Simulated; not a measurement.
# AcI3 (ReO3 type): the equilibrium volume

Aim: the volume at which the pressure of AcI3 (ReO3 type) vanishes. This structure was made by substitution into a known type, so it needn't be the compound's stable form.

Computed with an electronic-structure code (DFT PBE, scalar-relativistic, plane waves, PAW, unless a step's input says otherwise).

### Step 1. The starting structure

Symmetry: Pm-3m, No. 221, cubic system. Conventional cell: a = 7.209 Å, b = 7.209 Å, c = 7.209 Å, α = 90.00°, β = 90.00°, γ = 90.00°. Ac (site symmetry m-3m) has 6 I at 3.60 Å as nearest neighbours. I (site symmetry 4/mmm) is surrounded by 2 Ac at 3.60 Å.

As a file:

```cif
data_structure
_symmetry_space_group_name_H-M 'P 1'
_symmetry_Int_Tables_number 1
_cell_length_a 7.2095
_cell_length_b 7.2095
_cell_length_c 7.2095
_cell_angle_alpha 90.000
_cell_angle_beta 90.000
_cell_angle_gamma 90.000
_cell_volume 374.73
loop_
_atom_site_label
_atom_site_type_symbol
_atom_site_fract_x
_atom_site_fract_y
_atom_site_fract_z
_atom_site_occupancy
Ac1 Ac 0.00000 0.00000 0.00000 1
I1 I 0.50000 0.00000 0.00000 1
I2 I 0.00000 0.00000 0.50000 1
I3 I 0.00000 0.50000 0.00000 1
```

### Step 2. At the starting volume (PBE, 4×4×4 mesh)

input.yaml

```yaml
crystal:
  lattice:
    - [7.2094928284, 0.0, 0.0]
    - [0.0, 7.2094928284, 0.0]
    - [0.0, 0.0, 7.2094928284]
  atoms:
    - { symbol: Ac, position: [0.0, 0.0, 0.0] }
    - { symbol: I, position: [0.5, 0.0, 0.0] }
    - { symbol: I, position: [0.0, 0.0, 0.5] }
    - { symbol: I, position: [0.0, 0.5, 0.0] }
basis:
  ecutwfc: 600
  ecutrho_ratio: 5
kpoints:
  mp_grid: { grid: [4, 4, 4] }
hamiltonian:
  xc: pbe
scf:
  occupations: { method: gaussian, width: 0.05 }
output:
  forces: true
  stress: true
  eigenvalues: true
```

On the command line:

```
$ dft run input.yaml --threads 2 --pin off --max-ram 3072MiB --backend cpu --events-out ev --progress --plain --runs-dir out
```

The log of the run, cut to the lines that bear on the results:

```text
Warning: RAYON_NUM_THREADS=2 ignored (pool sized by the plan → 2); use --threads N
[...]
Pseudopotentials: kind: paw
Pseudopotential: Ac, paw, valence charge 21, recommended cutoff 590 eV (normal), Ac.paw
Pseudopotential: I, paw, valence charge 17, recommended cutoff 420 eV (normal), I.paw
Functional definition: PBE
[...]
Crystal: 4 atoms, lattice volume = 374.726 Å³
Basis set: ecut = 600 eV, 12533 PW (Γ), exchange–correlation on 144×144×144 points (8 copies of the dense FFT grid, shifted against one another)
Bands: 44, of which v1, the nominal top of the filled ones, is band 36 counted from 1 (35 counted from 0)
Symmetry: 48 space group operations
Space group: Pm-3m (ITA 221), of the structure as read, at distance tolerance 7.2e-5 Å
k-points: 10 of 64
[...]
SCF iter   1: F=—  HF=-38584.531028 eV  |F-HF|=—  |Δ(HF+E_count)|=         —  Δρ=1.27e-1  dr2=1.87e2  ethr=3.10e-3  ⟨swp⟩=14.5  Hψ=2996  notcnv=0
[...]
SCF iter  12: F=-38578.126491 eV  HF=-38578.126491 eV  |F-HF|=9.76e-9  |Δ(HF+E_count)|=   2.95e-8  Δρ=1.34e-6  dr2=9.17e-9  ethr=1.39e-10  ⟨swp⟩=19.5  Hψ=2790  notcnv=0
[...]
SCF converged after 12 iterations
Free energy (F): -38578.126491 eV
[...]
E sigma→0 (E₀):  -38578.126491 eV
Fermi energy:    0.555990 eV
[...]
--- Forces (eV/Å), atoms counted from 1 ---
  atom   1  Ac    -0.00000000    -0.00000000    -0.00000000
  atom   2  I     -0.00000000    -0.00000000    -0.00000000
  atom   3  I      0.00000000     0.00000000     0.00000000
  atom   4  I      0.00000000     0.00000000    -0.00000000
[...]
--- Stress (GPa, compression-positive) ---
       -2.713641      -0.000000       0.000000
        0.000000      -2.713641       0.000000
        0.000000       0.000000      -2.713641
  P = ⅓ Tr σ = -2.7136 GPa (-27.136 kbar)
--- Band table (eV; the first three rows and the last of 10) ---
[...]
```

Run time: 11 s. Hardware: 2 threads of Arm Neoverse V2, shared host; peak memory 1.4 GiB.

This gives: volume 93.682 Å³/atom, pressure -2.71 GPa, mesh gap 2.47 eV.

### Step 3. Volume 91.987 Å³/atom (PBE, 4×4×4 mesh)

input.yaml, as its differences from that of step 2:

```diff
@@ -2,5 +2,5 @@
   lattice:
-    - [7.2094928284, 0.0, 0.0]
-    - [0.0, 7.2094928284, 0.0]
-    - [0.0, 0.0, 7.2094928284]
+    - [7.1657524969, 0.0, 0.0]
+    - [0.0, 7.1657524969, 0.0]
+    - [0.0, 0.0, 7.1657524969]
   atoms:
```

On the command line:

```
$ dft run input.yaml --threads 2 --pin off --max-ram 3072MiB --backend cpu --events-out ev --progress --plain --runs-dir out
```

The log of the run:

```text
Warning: RAYON_NUM_THREADS=2 ignored (pool sized by the plan → 2); use --threads N
Engine: dft, aarch64-unknown-linux-gnu
Pseudopotentials: kind: paw
Pseudopotential: Ac, paw, valence charge 21, recommended cutoff 590 eV (normal), Ac.paw
Pseudopotential: I, paw, valence charge 17, recommended cutoff 420 eV (normal), I.paw
Functional definition: PBE
  parameter kappa = 0.804
  parameter beta = 0.06672455060314922
  exchange = pbe_x(kappa = kappa, mu = beta*pi^2/3)
  correlation = pbe_c(beta = beta)
Crystal: 4 atoms, lattice volume = 367.947 Å³
Basis set: ecut = 600 eV, 12197 PW (Γ), exchange–correlation on 144×144×144 points (8 copies of the dense FFT grid, shifted against one another)
Bands: 44, of which v1, the nominal top of the filled ones, is band 36 counted from 1 (35 counted from 0)
Symmetry: 48 space group operations
Space group: Pm-3m (ITA 221), of the structure as read, at distance tolerance 7.2e-5 Å
k-points: 10 of 64
Non-local potential: Ac, projectors of the file, l = 0: 3, l = 1: 3, l = 2: 3, l = 3: 3
Non-local potential: I, projectors of the file, l = 0: 2, l = 1: 2, l = 2: 2, l = 3: 2
PAW form: soft (Blöchl's): semilocal exchange-correlation on the pseudo side does not see the compensation charge
PAW one-centre angular grid: Ac, 590 points (default); XC on 64 Gauss nodes
PAW one-centre angular grid: I, 590 points (default); XC on 64 Gauss nodes
Initial density: superposition of atomic densities (chi_scale 0.1, normalization cell, long waves kept (reshape's long-wave potential 0.03 eV rms))
Initial wavefunctions: pseudopotential atomic-orbital guess
Functional: x = pbe(κ = 0.804, μ = 0.2195149727645171), c = pbe(β = 0.06672455060314922)
SCF iter   1: F=—  HF=-38584.576447 eV  |F-HF|=—  |Δ(HF+E_count)|=         —  Δρ=1.23e-1  dr2=1.71e2  ethr=3.10e-3  ⟨swp⟩=15.0  Hψ=2971  notcnv=0
preconditioner: auto → LDOS  [insulator: Δε(μ)=0.117 eV  Ē_g=3.724 eV  σ=0.050 eV  W_gap=0.77  n_scr=56 (ndim 8)  ℏωp=9.5 eV  f_vac=0.425  D(μ)=18.66/eV (n_scr^D=170)  ε∞_Penn≈7.5  β→1.0]
SCF iter   2: F=—  HF=-38592.487821 eV  |F-HF|=—  |Δ(HF+E_count)|=    7.91e0  Δρ=7.22e-2  dr2=3.83e1  ethr=3.10e-3  ⟨swp⟩=12.2  Hψ=2229  notcnv=0  defer=11
preconditioner: auto → Resta (q_TF=auto, 2.079 Å⁻¹)  ε∞=1.7  [insulator: Δε(μ)=5.933 eV  Ē_g=12.558 eV  σ=0.050 eV  W_gap=1.00  n_scr=56 (ndim 8)  ℏωp=10.6 eV  f_vac=0.382  D(μ)=0.00/eV (n_scr^D=0)  ε∞_Penn≈1.7  vacuum switching on, ρ_ref=1.1e-2 e/Å³  β→0.5]
SCF iter   3: F=—  HF=-38583.014903 eV  |F-HF|=—  |Δ(HF+E_count)|=    9.47e0  Δρ=3.77e-2  dr2=1.27e1  ethr=3.10e-3  ⟨swp⟩=5.6  Hψ=1170  notcnv=0  defer=18
SCF iter   4: F=—  HF=-38580.420646 eV  |F-HF|=—  |Δ(HF+E_count)|=    2.59e0  Δρ=2.11e-2  dr2=4.89e0  ethr=3.10e-3  ⟨swp⟩=6.6  Hψ=1008  notcnv=0  defer=10
automatic band count: iteration 4 solves 43 bands in place of 44: the levels show a gap, and the empty bands left out lie too high to hold charge; the band table lists the bands solved (type scf.n_extra_bands for more)
SCF iter   5: F=—  HF=-38578.697788 eV  |F-HF|=—  |Δ(HF+E_count)|=    1.72e0  Δρ=9.45e-3  dr2=1.09e0  ethr=3.10e-3  ⟨swp⟩=5.3  Hψ=853  notcnv=0  defer=23
SCF iter   6: F=—  HF=-38578.333913 eV  |F-HF|=—  |Δ(HF+E_count)|=   3.64e-1  Δρ=4.52e-3  dr2=2.17e-1  ethr=1.51e-3  ⟨swp⟩=5.5  Hψ=743  notcnv=0  defer=23
SCF iter   7: F=—  HF=-38578.248885 eV  |F-HF|=—  |Δ(HF+E_count)|=   8.50e-2  Δρ=1.55e-3  dr2=2.06e-2  ethr=3.01e-4  ⟨swp⟩=5.3  Hψ=755  notcnv=0  defer=23
SCF iter   8: F=—  HF=-38578.245106 eV  |F-HF|=—  |Δ(HF+E_count)|=   3.78e-3  Δρ=1.03e-3  dr2=1.23e-2  ethr=2.87e-5  ⟨swp⟩=2.5  Hψ=501  notcnv=0  defer=23
SCF iter   9: F=—  HF=-38578.240483 eV  |F-HF|=—  |Δ(HF+E_count)|=   4.62e-3  Δρ=2.24e-4  dr2=5.27e-4  ethr=1.70e-5  ⟨swp⟩=4.2  Hψ=664  notcnv=0  defer=23
SCF iter  10: F=—  HF=-38578.240266 eV  |F-HF|=—  |Δ(HF+E_count)|=   2.17e-4  Δρ=1.48e-5  dr2=2.40e-6  ethr=7.32e-7  ⟨swp⟩=2.3  Hψ=567  notcnv=0  defer=13
automatic band count: iteration 10 solves 42 bands in place of 43: the levels show a gap, and the empty bands left out lie too high to hold charge; the band table lists the bands solved (type scf.n_extra_bands for more)
SCF iter  11: F=—  HF=-38578.240215 eV  |F-HF|=—  |Δ(HF+E_count)|=   5.17e-5  Δρ=4.09e-6  dr2=2.67e-8  ethr=1.39e-10  ⟨swp⟩=37.2  Hψ=3613  notcnv=0
SCF iter  12: F=-38578.240215 eV  HF=-38578.240215 eV  |F-HF|=1.60e-8  |Δ(HF+E_count)|=   1.02e-8  Δρ=1.45e-6  dr2=1.76e-8  ethr=3.71e-11  ⟨swp⟩=2.4  Hψ=1370  notcnv=0
SCF 1 converged in 12 iterations: F = -38578.240215 eV  dr2 = 1.76e-8
SCF converged after 12 iterations
Free energy (F): -38578.240215 eV
Harris-Foulkes:  -38578.240215 eV  (|F-HF|=1.60e-8)
Internal energy: -38578.240215 eV  (E = F + TS)
E sigma→0 (E₀):  -38578.240215 eV
Fermi energy:    0.692119 eV
--- Per-component energies (eV) ---
  E_band       = -2330.262941
  E_kinetic    = 950.979342
  E_local      = -14329.697311  (includes V_loc(G=0)·N_el)
  E_nonlocal   = 358.121638
  E_hartree    = 6490.170030
  E_xc         = -996.267989
  E_vxc        = -600.172582  (∫ρ·V_xc dr)
  E_paw        = -26101.357402  (= ΣΔE_a)
  E_vpaw       = -1689.827132  (= ΣTr[D̂ρ^β])
  E_aug_tail   = 0.000676  (compensation charges beyond the density's cutoff)
  E_ewald      = -4950.189200
  E_smearing   = -0.000000  (= −TS)
  E_closure    = -0.000000  (closes the sum)
  Σ components = -38578.240215   (vs F -38578.240215, Δ=0.00e0)
--- Forces (eV/Å), atoms counted from 1 ---
  atom   1  Ac     0.00000000     0.00000000     0.00000000
  atom   2  I     -0.00000000    -0.00000000     0.00000000
  atom   3  I      0.00000000     0.00000000     0.00000000
  atom   4  I      0.00000000     0.00000000     0.00000000
  max |Σ_I F_I| component: 5.31e-29 eV/Å
--- Stress (GPa, compression-positive) ---
       -2.660371       0.000000      -0.000000
       -0.000000      -2.660371       0.000000
        0.000000       0.000000      -2.660371
  P = ⅓ Tr σ = -2.6604 GPa (-26.604 kbar)
--- Band table (eV; the first three rows and the last of 10) ---
  k-point 0: bands = ["-75.9086", "-75.9086", "-75.9086", "-75.8982", "-75.8982", "-43.7550", "-43.7550", "-43.7550", "-43.7188", "-43.7188", "-43.7188", "-43.7187", "-43.7187", "-43.7187", "-43.6225", "-43.6225", "-43.6225", "-43.6225", "-43.6225", "-43.6225", "-36.4939", "-15.9816", "-15.9816", "-15.9816", "-11.2718", "-11.1810", "-11.1810", "-1.7917", "-1.7917", "-1.7917", "-0.9043", "-0.9043", "-0.9043", "-0.8565", "-0.8565", "-0.8565", "1.9650", "2.1820", "2.1820", "2.1820", "2.6243", "2.6243"]
[... 3 lines left out ...]
```

Wall time 14 s (2 threads of Arm Neoverse V2, shared host); peak memory 1.4 GiB.

Read off: volume 91.987 Å³/atom, pressure -2.66 GPa, mesh gap 2.55 eV.

### Step 4. Next volume: 87.387 Å³/atom (PBE, 4×4×4 mesh)

input.yaml, as its differences from that of step 3:

```diff
@@ -2,5 +2,5 @@
   lattice:
-    - [7.1657524969, 0.0, 0.0]
-    - [0.0, 7.1657524969, 0.0]
-    - [0.0, 0.0, 7.1657524969]
+    - [7.0442755972, 0.0, 0.0]
+    - [0.0, 7.0442755972, 0.0]
+    - [0.0, 0.0, 7.0442755972]
   atoms:
```

On the command line:

```
$ dft run input.yaml --threads 2 --pin off --max-ram 3072MiB --backend cpu --events-out ev --progress --plain --runs-dir out
```

The log of the run, cut to the lines that bear on the results:

```text
Warning: RAYON_NUM_THREADS=2 ignored (pool sized by the plan → 2); use --threads N
[...]
Pseudopotentials: kind: paw
Pseudopotential: Ac, paw, valence charge 21, recommended cutoff 590 eV (normal), Ac.paw
Pseudopotential: I, paw, valence charge 17, recommended cutoff 420 eV (normal), I.paw
Functional definition: PBE
[...]
Crystal: 4 atoms, lattice volume = 349.550 Å³
Basis set: ecut = 600 eV, 11633 PW (Γ), exchange–correlation on 128×128×128 points (8 copies of the dense FFT grid, shifted against one another)
Bands: 44, of which v1, the nominal top of the filled ones, is band 36 counted from 1 (35 counted from 0)
Symmetry: 48 space group operations
Space group: Pm-3m (ITA 221), of the structure as read, at distance tolerance 7.0e-5 Å
k-points: 10 of 64
[...]
SCF iter   1: F=—  HF=-38584.753521 eV  |F-HF|=—  |Δ(HF+E_count)|=         —  Δρ=1.12e-1  dr2=1.35e2  ethr=3.10e-3  ⟨swp⟩=15.0  Hψ=2869  notcnv=0
[...]
SCF iter  12: F=-38578.534934 eV  HF=-38578.534934 eV  |F-HF|=1.46e-11  |Δ(HF+E_count)|=   2.64e-9  Δρ=2.72e-7  dr2=2.47e-10  ethr=9.96e-12  ⟨swp⟩=1.4  Hψ=1248  notcnv=0
[...]
SCF converged after 12 iterations
Free energy (F): -38578.534934 eV
[...]
E sigma→0 (E₀):  -38578.534934 eV
Fermi energy:    1.089913 eV
[...]
--- Forces (eV/Å), atoms counted from 1 ---
  atom   1  Ac    -0.00000000     0.00000000    -0.00000000
  atom   2  I      0.00000000    -0.00000000     0.00000000
  atom   3  I      0.00000000    -0.00000000    -0.00000000
  atom   4  I      0.00000000     0.00000000    -0.00000000
[...]
--- Stress (GPa, compression-positive) ---
       -2.457415       0.000000      -0.000000
        0.000000      -2.457415       0.000000
        0.000000       0.000000      -2.457415
  P = ⅓ Tr σ = -2.4574 GPa (-24.574 kbar)
--- Band table (eV; the first three rows and the last of 10) ---
[...]
```

It took 12 s on 2 threads of Arm Neoverse V2, shared host; peak memory 1.3 GiB.

This gives: volume 87.387 Å³/atom, pressure -2.46 GPa, mesh gap 2.78 eV.

### Step 5. Stepping to 83.018 Å³/atom (PBE, 4×4×4 mesh)

input.yaml, as its differences from that of step 4:

```diff
@@ -2,5 +2,5 @@
   lattice:
-    - [7.0442755972, 0.0, 0.0]
-    - [0.0, 7.0442755972, 0.0]
-    - [0.0, 0.0, 7.0442755972]
+    - [6.9248580258, 0.0, 0.0]
+    - [0.0, 6.9248580258, 0.0]
+    - [0.0, 0.0, 6.9248580258]
   atoms:
```

On the command line:

```
$ dft run input.yaml --threads 2 --pin off --max-ram 3072MiB --backend cpu --events-out ev --progress --plain --runs-dir out
```

The log of the run:

```text
Warning: RAYON_NUM_THREADS=2 ignored (pool sized by the plan → 2); use --threads N
Engine: dft, aarch64-unknown-linux-gnu
Pseudopotentials: kind: paw
Pseudopotential: Ac, paw, valence charge 21, recommended cutoff 590 eV (normal), Ac.paw
Pseudopotential: I, paw, valence charge 17, recommended cutoff 420 eV (normal), I.paw
Functional definition: PBE
  parameter kappa = 0.804
  parameter beta = 0.06672455060314922
  exchange = pbe_x(kappa = kappa, mu = beta*pi^2/3)
  correlation = pbe_c(beta = beta)
Crystal: 4 atoms, lattice volume = 332.072 Å³
Basis set: ecut = 600 eV, 11067 PW (Γ), exchange–correlation on 128×128×128 points (8 copies of the dense FFT grid, shifted against one another)
Bands: 44, of which v1, the nominal top of the filled ones, is band 36 counted from 1 (35 counted from 0)
Symmetry: 48 space group operations
Space group: Pm-3m (ITA 221), of the structure as read, at distance tolerance 6.9e-5 Å
k-points: 10 of 64
Non-local potential: Ac, projectors of the file, l = 0: 3, l = 1: 3, l = 2: 3, l = 3: 3
Non-local potential: I, projectors of the file, l = 0: 2, l = 1: 2, l = 2: 2, l = 3: 2
PAW form: soft (Blöchl's): semilocal exchange-correlation on the pseudo side does not see the compensation charge
PAW one-centre angular grid: Ac, 590 points (default); XC on 64 Gauss nodes
PAW one-centre angular grid: I, 590 points (default); XC on 64 Gauss nodes
Initial density: superposition of atomic densities (chi_scale 0.1, normalization cell, long waves kept (reshape's long-wave potential 0.03 eV rms))
Initial wavefunctions: pseudopotential atomic-orbital guess
Functional: x = pbe(κ = 0.804, μ = 0.2195149727645171), c = pbe(β = 0.06672455060314922)
SCF iter   1: F=—  HF=-38584.982487 eV  |F-HF|=—  |Δ(HF+E_count)|=         —  Δρ=1.03e-1  dr2=1.10e2  ethr=3.10e-3  ⟨swp⟩=15.2  Hψ=2776  notcnv=0
preconditioner: auto → LDOS  [insulator: Δε(μ)=0.252 eV  Ē_g=4.026 eV  σ=0.050 eV  W_gap=0.75  n_scr=56 (ndim 8)  ℏωp=10.0 eV  f_vac=0.401  D(μ)=17.03/eV (n_scr^D=170)  ε∞_Penn≈7.1  β→1.0]
SCF iter   2: F=—  HF=-38596.970880 eV  |F-HF|=—  |Δ(HF+E_count)|=    1.20e1  Δρ=7.84e-2  dr2=4.64e1  ethr=3.10e-3  ⟨swp⟩=14.3  Hψ=3096  notcnv=0  defer=10
preconditioner: auto → Resta (q_TF=auto, 2.115 Å⁻¹)  ε∞=1.8  [insulator: Δε(μ)=6.065 eV  Ē_g=12.869 eV  σ=0.050 eV  W_gap=1.00  n_scr=56 (ndim 8)  ℏωp=11.2 eV  f_vac=0.359  D(μ)=0.00/eV (n_scr^D=0)  ε∞_Penn≈1.8  vacuum switching on, ρ_ref=1.2e-2 e/Å³  β→0.5]
SCF iter   3: F=—  HF=-38583.706970 eV  |F-HF|=—  |Δ(HF+E_count)|=    1.33e1  Δρ=3.91e-2  dr2=1.39e1  ethr=3.10e-3  ⟨swp⟩=7.1  Hψ=1256  notcnv=0  defer=19
SCF iter   4: F=—  HF=-38579.938543 eV  |F-HF|=—  |Δ(HF+E_count)|=    3.77e0  Δρ=1.70e-2  dr2=2.78e0  ethr=3.10e-3  ⟨swp⟩=6.7  Hψ=1247  notcnv=0  defer=24
automatic band count: iteration 4 solves 43 bands in place of 44: the levels show a gap, and the empty bands left out lie too high to hold charge; the band table lists the bands solved (type scf.n_extra_bands for more)
SCF iter   5: F=—  HF=-38578.912854 eV  |F-HF|=—  |Δ(HF+E_count)|=    1.03e0  Δρ=5.73e-3  dr2=3.52e-1  ethr=3.10e-3  ⟨swp⟩=4.5  Hψ=762  notcnv=0  defer=29
SCF iter   6: F=—  HF=-38578.788836 eV  |F-HF|=—  |Δ(HF+E_count)|=   1.24e-1  Δρ=9.27e-4  dr2=4.13e-3  ethr=4.89e-4  ⟨swp⟩=7.2  Hψ=864  notcnv=0  defer=26
SCF iter   7: F=—  HF=-38578.788253 eV  |F-HF|=—  |Δ(HF+E_count)|=   5.83e-4  Δρ=2.57e-4  dr2=6.53e-4  ethr=5.74e-6  ⟨swp⟩=2.9  Hψ=665  notcnv=0  defer=25
SCF iter   8: F=—  HF=-38578.788050 eV  |F-HF|=—  |Δ(HF+E_count)|=   2.03e-4  Δρ=7.91e-5  dr2=6.25e-5  ethr=9.08e-7  ⟨swp⟩=2.3  Hψ=542  notcnv=0  defer=25
SCF iter   9: F=—  HF=-38578.787984 eV  |F-HF|=—  |Δ(HF+E_count)|=   6.61e-5  Δρ=4.20e-5  dr2=1.76e-5  ethr=8.68e-8  ⟨swp⟩=2.0  Hψ=548  notcnv=0  defer=25
SCF iter  10: F=-38578.787977 eV  HF=-38578.787977 eV  |F-HF|=1.04e-8  |Δ(HF+E_count)|=   6.78e-6  Δρ=2.12e-6  dr2=8.42e-9  ethr=1.39e-10  ⟨swp⟩=22.4  Hψ=3774  notcnv=0
SCF 1 converged in 10 iterations: F = -38578.787977 eV  dr2 = 8.42e-9
SCF converged after 10 iterations
Free energy (F): -38578.787977 eV
Harris-Foulkes:  -38578.787977 eV  (|F-HF|=1.04e-8)
Internal energy: -38578.787977 eV  (E = F + TS)
E sigma→0 (E₀):  -38578.787977 eV
Fermi energy:    1.455783 eV
--- Per-component energies (eV) ---
  E_band       = -2282.597062
  E_kinetic    = 953.770118
  E_local      = -14036.468713  (includes V_loc(G=0)·N_el)
  E_nonlocal   = 358.732005
  E_hartree    = 6366.809187
  E_xc         = -997.566552
  E_vxc        = -601.947968  (∫ρ·V_xc dr)
  E_paw        = -26101.673629  (= ΣΔE_a)
  E_vpaw       = -1690.308142  (= ΣTr[D̂ρ^β])
  E_aug_tail   = 0.000634  (compensation charges beyond the density's cutoff)
  E_ewald      = -5122.391027
  E_smearing   = -0.000000  (= −TS)
  E_closure    = -0.000000  (closes the sum)
  Σ components = -38578.787977   (vs F -38578.787977, Δ=0.00e0)
--- Forces (eV/Å), atoms counted from 1 ---
  atom   1  Ac    -0.00000000    -0.00000000    -0.00000000
  atom   2  I      0.00000000    -0.00000000    -0.00000000
  atom   3  I      0.00000000    -0.00000000     0.00000000
  atom   4  I      0.00000000    -0.00000000     0.00000000
  max |Σ_I F_I| component: 6.91e-29 eV/Å
--- Stress (GPa, compression-positive) ---
       -2.162484       0.000000       0.000000
        0.000000      -2.162484       0.000000
        0.000000       0.000000      -2.162484
  P = ⅓ Tr σ = -2.1625 GPa (-21.625 kbar)
--- Band table (eV; the first three rows and the last of 10) ---
  k-point 0: bands = ["-74.7755", "-74.7755", "-74.7755", "-74.7651", "-74.7651", "-43.2130", "-43.2129", "-43.2129", "-43.1784", "-43.1784", "-43.1784", "-43.1783", "-43.1783", "-43.1783", "-43.0919", "-43.0919", "-43.0919", "-43.0918", "-43.0918", "-43.0918", "-35.4037", "-14.9651", "-14.9651", "-14.9651", "-10.8080", "-10.6879", "-10.6879", "-1.2354", "-1.2354", "-1.2354", "-0.3798", "-0.3798", "-0.3798", "-0.3381", "-0.3381", "-0.3381", "2.9091", "2.9091", "2.9091", "3.0190", "3.6037", "3.6037", "5.2529"]
[... 3 lines left out ...]
```

Wall time 11 s (2 threads of Arm Neoverse V2, shared host); peak memory 1.3 GiB.

Read off: volume 83.018 Å³/atom, pressure -2.16 GPa, mesh gap 2.91 eV.

### Step 6. Stepping to 78.867 Å³/atom (PBE, 4×4×4 mesh)

input.yaml, as its differences from that of step 5:

```diff
@@ -2,5 +2,5 @@
   lattice:
-    - [6.9248580258, 0.0, 0.0]
-    - [0.0, 6.9248580258, 0.0]
-    - [0.0, 0.0, 6.9248580258]
+    - [6.8074648721, 0.0, 0.0]
+    - [0.0, 6.8074648721, 0.0]
+    - [0.0, 0.0, 6.8074648721]
   atoms:
```

On the command line:

```
$ dft run input.yaml --threads 2 --pin off --max-ram 3072MiB --backend cpu --events-out ev --progress --plain --runs-dir out
```

The log of the run, cut to the lines that bear on the results:

```text
Warning: RAYON_NUM_THREADS=2 ignored (pool sized by the plan → 2); use --threads N
[...]
Pseudopotentials: kind: paw
Pseudopotential: Ac, paw, valence charge 21, recommended cutoff 590 eV (normal), Ac.paw
Pseudopotential: I, paw, valence charge 17, recommended cutoff 420 eV (normal), I.paw
Functional definition: PBE
[...]
Crystal: 4 atoms, lattice volume = 315.469 Å³
Basis set: ecut = 600 eV, 10443 PW (Γ), exchange–correlation on 128×128×128 points (8 copies of the dense FFT grid, shifted against one another)
Bands: 44, of which v1, the nominal top of the filled ones, is band 36 counted from 1 (35 counted from 0)
Symmetry: 48 space group operations
Space group: Pm-3m (ITA 221), of the structure as read, at distance tolerance 6.8e-5 Å
k-points: 10 of 64
[...]
SCF iter   1: F=—  HF=-38585.237749 eV  |F-HF|=—  |Δ(HF+E_count)|=         —  Δρ=9.78e-2  dr2=9.31e1  ethr=3.10e-3  ⟨swp⟩=14.4  Hψ=2694  notcnv=0
[...]
SCF iter  11: F=-38578.992249 eV  HF=-38578.992249 eV  |F-HF|=6.84e-10  |Δ(HF+E_count)|=   3.84e-8  Δρ=4.60e-7  dr2=1.10e-9  ethr=1.39e-10  ⟨swp⟩=18.3  Hψ=2458  notcnv=0
[...]
SCF converged after 11 iterations
Free energy (F): -38578.992249 eV
[...]
E sigma→0 (E₀):  -38578.992249 eV
Fermi energy:    1.802243 eV
[...]
--- Forces (eV/Å), atoms counted from 1 ---
  atom   1  Ac    -0.00000000     0.00000000     0.00000000
  atom   2  I     -0.00000000    -0.00000000    -0.00000000
  atom   3  I      0.00000000     0.00000000     0.00000000
  atom   4  I      0.00000000    -0.00000000     0.00000000
[...]
--- Stress (GPa, compression-positive) ---
       -1.755787       0.000000       0.000000
        0.000000      -1.755787       0.000000
        0.000000       0.000000      -1.755787
  P = ⅓ Tr σ = -1.7558 GPa (-17.558 kbar)
--- Band table (eV; the first three rows and the last of 10) ---
[...]
```

Wall time 9.6 s (2 threads of Arm Neoverse V2, shared host); peak memory 1.2 GiB.

Result: volume 78.867 Å³/atom, pressure -1.76 GPa, gap on the mesh 2.96 eV.

(Part 1 of 2 ends here.)
